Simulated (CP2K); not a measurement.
**C2H6GaN (Ga(NCMe)H3): a first try and a second**

Aim: energy and gradient of C2H6GaN (Ga(NCMe)H3) at GFN0-xTB.

The results are computed with CP2K 2026.2.

### Step 1. The structure to begin with

C2H6GaN has 10 atoms, charge 0, and is taken as a singlet. As SMILES, `[H][Ga]([H])([H])<-[N]#CC`. Geometry: a GFN1-xTB relaxation, a rough one for these elements and not checked as a minimum.

Bond lengths: Ga1–N2 2.141 Å, N2–C3 1.148 Å, C3–C4 1.444 Å, C4–H5 1.091 Å, C4–H6 1.090 Å, C4–H7 1.090 Å, Ga1–H8 1.548 Å, Ga1–H9 1.548 Å, Ga1–H10 1.549 Å. Some angles: Ga1–N2–C3 179.6°, N2–C3–C4 179.9°, N2–Ga1–H8 96.9°, N2–Ga1–H9 97.0°, N2–Ga1–H10 96.9°, C3–C4–H5 109.9°, C3–C4–H6 109.9°, C3–C4–H7 109.8°, H8–Ga1–H9 118.5°, H8–Ga1–H10 118.6°.

### Step 2. The input as first written

Contents of molecule.pdb:

```
HETATM    1 Ga   MOL A   1       0.000   0.002  -2.491  1.00  0.00          GA
HETATM    2 N    MOL A   1      -0.007   0.004  -0.350  1.00  0.00           N
HETATM    3 C    MOL A   1      -0.003   0.002   0.798  1.00  0.00           C
HETATM    4 C    MOL A   1       0.002  -0.003   2.242  1.00  0.00           C
HETATM    5 H    MOL A   1      -1.022  -0.037   2.616  1.00  0.00           H
HETATM    6 H    MOL A   1       0.486   0.900   2.614  1.00  0.00           H
HETATM    7 H    MOL A   1       0.544  -0.875   2.607  1.00  0.00           H
HETATM    8 H    MOL A   1       1.537   0.004  -2.672  1.00  0.00           H
HETATM    9 H    MOL A   1      -0.769   1.332  -2.684  1.00  0.00           H
HETATM   10 H    MOL A   1      -0.767  -1.330  -2.679  1.00  0.00           H
END
```

Contents of molecule.inp:

```
&GLOBAL
   PROJECT molecule
   RUN_TYPE ENERGY_FORCE
   PRINT_LEVEL MEDIUM
&END

&FORCE_EVAL
   METHOD QUICKSTEP
   &DFT
      CHARGE 0
      MULTIPLICITY 1
      # Quickstep
      &QUICKSTEP
         METHOD XTB
         EPS_DEFAULT 1.0E-10
         &XTB
            GFN_TYPE 0
            CHECK_ATOMIC_CHARGES F
         &END
      &END
      # isolated system
      &POISSON
         PERIODIC NONE
         POISSON_SOLVER ANALYTIC
      &END
      &SCF
         SCF_GUESS ATOMIC
         EPS_SCF 1.0E-06
         MAX_SCF 150
         ADDED_MOS 8
         &DIAGONALIZATION
            ALGORITHM STANDARD
         &END
         &MIXING
            METHOD DIRECT_P_MIXING
            ALPHA 0.4
         &END
         &SMEAR ON
            METHOD FERMI_DIRAC
            ELECTRONIC_TEMPERATURE [K] 300
         &END
      &END
      # extra output
      &PRINT
         &MOMENTS
            PERIODIC F
            REFERENCE COM
            MAX_MOMENT 1
         &END
         &MO ON
            ENERGIES T
            OCCUPATION_NUMBERS T
            NDIGITS 6
            &EACH
               QS_SCF 0
            &END
            ADD_LAST NUMERIC
         &END
         &HIRSHFELD OFF
         &END
      &END
   &END
   # structure
   &SUBSYS
      &CELL
         ABC [angstrom] 12.6 12.7 15.3
         PERIODIC NONE
      &END
      &TOPOLOGY
         COORD_FILE_NAME molecule.pdb
         COORD_FILE_FORMAT PDB
         CONN_FILE_FORMAT OFF
         &CENTER_COORDINATES
         &END
      &END
   &END
   &PRINT
      &FORCES ON
      &END
   &END
&END
```

Command:

```sh
$ OMP_NUM_THREADS=1 cp2k.psmp -i molecule.inp -o molecule.out
```

The program printed:

```text
Possible matches for unknown subsection

 QUICKSTEP

   keyword UKS in section %__ROOT__%FORCE_EVAL%DFT score:  104
   keyword MULTIP in section %__ROOT__%FORCE_EVAL%DFT score:  104
   keyword ROKS in section %__ROOT__%FORCE_EVAL%DFT score:  103
   enum MULLIKEN in section %__ROOT__%FORCE_EVAL%DFT for keyword PLUS_U_METHOD score:  103
   keyword SUBCELLS in section %__ROOT__%FORCE_EVAL%DFT score:  103

 *******************************************************************************
 *   ___                                                                       *
 *  /   \                                                                      *
 * [ABORT]                                                                     *
 *  \___/               unknown subsection QUICKSTEP of section DFT            *
 *    |                                                                        *
 *  O/|                                                                        *
 * /| |                                                                        *
 * / \                                               input/input_parsing.F:192 *
 *******************************************************************************

 ===== Routine Calling Stack =====

            4 section_vals_parse
            3 section_vals_parse
            2 section_vals_parse
            1 read_input

--------------------------------------------------------------------------
```

It took 1.1 s on 1 thread of Intel Xeon Platinum 8375C at 2.90GHz (Ice Lake), shared host; peak memory 0.16 GiB.

### Step 3. Reading the log

The program refused the input.

The log says `\___/               unknown subsection QUICKSTEP of section DFT`. Cause: unknown section.

### Step 4. Second attempt

molecule.pdb is that of step 2.

Contents of mol.inp:

```
&FORCE_EVAL
  METHOD QS
  &DFT
    &QS
      METHOD XTB
      EPS_DEFAULT 1.0E-10
      &XTB
        GFN_TYPE 0
        CHECK_ATOMIC_CHARGES F
      &END
    &END
    &POISSON
      PERIODIC NONE
      POISSON_SOLVER ANALYTIC
    &END
    &SCF
      SCF_GUESS ATOMIC
      EPS_SCF 1.0E-06
      MAX_SCF 60
      ADDED_MOS 8
      &DIAGONALIZATION
        ALGORITHM STANDARD
      &END
      &MIXING
        METHOD DIRECT_P_MIXING
        ALPHA 0.8
      &END
      &SMEAR ON
        METHOD FERMI_DIRAC
        ELECTRONIC_TEMPERATURE [K] 300
      &END
    &END
    &PRINT
      &MOMENTS
        PERIODIC F
        REFERENCE COM
        MAX_MOMENT 1
      &END
      &MO ON
        ENERGIES T
        OCCUPATION_NUMBERS T
        NDIGITS 6
        &EACH
          QS_SCF 0
        &END
        ADD_LAST NUMERIC
      &END
      &HIRSHFELD OFF
      &END
    &END
  &END
  &SUBSYS
    &CELL
      ABC 12.6 12.7 15.3
      PERIODIC NONE
    &END
    &TOPOLOGY
      COORD_FILE_NAME molecule.pdb
      COORD_FILE_FORMAT PDB
      CONN_FILE_FORMAT OFF
      &CENTER_COORDINATES
      &END
    &END
  &END
  &PRINT
    &FORCES ON
    &END
  &END
&END

&GLOBAL
  PROJECT_NAME mol
  RUN_TYPE ENERGY_FORCE
  PRINT_LEVEL MEDIUM
&END
```

Command:

```sh
$ OMP_NUM_THREADS=1 cp2k.psmp mol.inp > mol.out
```

The program printed:

```text
CP2K| version string:                                       CP2K version 2026.2
[...]
 GLOBAL| Method name                                                        CP2K
[...]
 GLOBAL| Run type                                                   ENERGY_FORCE
[...]
                             - Atoms:                                         10
[...]
                             - Spherical basis functions:                     33
[...]
 Number of electrons:                                                         22
[...]
  Fermi energy:                                                -0.27439560224506
[...]
 TB_DIPOLE| Moment [Debye]          0.01035292      -0.00943663       8.95420574
 TB_DIPOLE| Derivative [a.u.]       0.00000000       0.00000000       0.00000000
[...]
 ENERGY| Total FORCE_EVAL ( QS ) energy [hartree]            -11.828385402340121
 FORCES| Atomic forces [hartree/bohr]
 FORCES|   Atom     x               y               z               |f|
 FORCES|      1 -1.71559432E-04  1.03981920E-05  9.93734423E-03   9.93883047E-03
 FORCES|      2  1.10248760E-05  5.38451351E-05 -1.03178504E-02   1.03179968E-02
 FORCES|      3  3.89800338E-05 -1.30913939E-04  1.70566430E-02   1.70571899E-02
 FORCES|      4 -5.87357305E-04  2.62716248E-04 -5.56442511E-03   5.60150294E-03
 FORCES|      5 -1.14852072E-04 -6.74649425E-05 -1.67168572E-03   1.67698410E-03
 FORCES|      6  3.14975173E-04  4.17572702E-04 -1.50246594E-03   1.59090548E-03
 FORCES|      7  3.54297398E-04 -5.36428122E-04 -1.40560294E-03   1.54563948E-03
 FORCES|      8  1.56317849E-03 -2.20873601E-05 -2.19310353E-03   2.69327272E-03
 FORCES|      9 -7.22896692E-04  1.23512871E-03 -2.16181555E-03   2.59259890E-03
 FORCES|     10 -6.85790468E-04 -1.22276663E-03 -2.17703797E-03   2.58939396E-03
 FORCES| Sum    -1.78893358E-17  9.12898229E-17 -2.29850861E-17
 FORCES| Total atomic force                                       9.58236625E-17
[...]
```

Wall time 1.1 s (1 thread of Intel Xeon Platinum 8375C at 2.90GHz (Ice Lake), shared host); peak memory 0.19 GiB.

### Step 5. Results

Level: GFN0-xTB.

```
                                 quantity         value
                             total energy  -11.82839 Eh
dipole moment (from atomic charges alone)        8.95 D
                              HOMO energy     -12.99 eV
                              LUMO energy      -6.55 eV
                            HOMO–LUMO gap       6.43 eV
                        dispersion energy  -5.94 kJ/mol
                 largest force on an atom    0.877 eV/Å
```

**Reading.** Mulliken charges run from -0.47 on N2 to +0.83 on Ga1. The largest force is 0.88 eV/Å: the shape isn't a stationary point for this species at this level.
